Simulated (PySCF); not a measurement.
# C2H4LaO2 (La(H2CO)23+): the cost of one run

The runs use PySCF 2.14.0; B3LYP, La lcecp-1-SVP with ECP46, O def2-SVP, C def2-SVP, H def2-SVP; scalar-relativistic core potentials, no spin–orbit coupling.

3 further runs of the same task are left out: 1 for a known fault of the program, 2 that didn't finish.

## 1. Starting geometry

9 atoms, charge 3, spin multiplicity 1.

Bond lengths: La1–O2 2.321 Å, La1–O6 2.321 Å, O2–C3 1.253 Å, C3–H4 1.110 Å, C3–H5 1.110 Å, O6–C7 1.253 Å, C7–H8 1.110 Å, C7–H9 1.110 Å. Angles: O2–La1–O6 180.0°, La1–O2–C3 180.0°, O2–C3–H4 120.0°, O2–C3–H5 120.0°, H4–C3–H5 120.1°, La1–O6–C7 180.0°, O6–C7–H8 120.0°, O6–C7–H9 120.0°, H8–C7–H9 120.1°.

Geometry (Å):

```xyz
9
charge 3, multiplicity 1
La    0.0000    0.0000    0.0000
O     0.0000    0.0000    2.3215
C     0.0000    0.0000    3.5743
H     0.6843    0.6757    4.1287
H    -0.6843   -0.6757    4.1287
O     0.0000    0.0000   -2.3215
C     0.0000    0.0000   -3.5743
H     0.6843   -0.6757   -4.1287
H    -0.6843    0.6757   -4.1287
```

Formal oxidation states: La +3. The 4f shell is empty and lies in the core potential. An earlier session relaxed this geometry at B3LYP, La lcecp-1-SVP with ECP46, O def2-SVP, C def2-SVP, H def2-SVP (singlet, point group D2d).

Its energy there is -259.339730 Eh.

## 2. Multiplicity 3 at the relaxed geometry

Contents of run.py (the lines that set the calculation):

```python
mol = gto.M(atom='''
La     0.00000     0.00000     0.00000
O      0.00000     0.00000     2.32149
C      0.00000     0.00000     3.57425
H      0.68431     0.67574     4.12865
H     -0.68431    -0.67574     4.12865
O      0.00000     0.00000    -2.32149
C      0.00000     0.00000    -3.57425
H      0.68431    -0.67574    -4.12865
H     -0.68431     0.67574    -4.12865''',
    basis={'La': 'lcecp-1-SVP', 'O': 'def2-SVP', 'C': 'def2-SVP', 'H': 'def2-SVP'},
    ecp={'La': 'lcecp-1-SVP'},
    charge=3, spin=2)
mf = dft.UKS(mol, xc='B3LYP')
mf.grids.atom_grid = (50, 194)  # f atoms: unpruned, at least (60, 302)
mf = mf.density_fit()  # fitting sets: La AutoAux, O def2-universal-JKFIT, C def2-universal-JKFIT, H def2-universal-JKFIT
mf.conv_tol = 1e-08; mf.max_cycle = 55
mf.kernel(dm0)  # dm0: free metal ions and neutral atoms
```

Started as:

```bash
$ OMP_NUM_THREADS=2 python run.py
```

**Question.** How long does this run take on 2 threads of Arm Neoverse V1, shared host?

About 6 s.
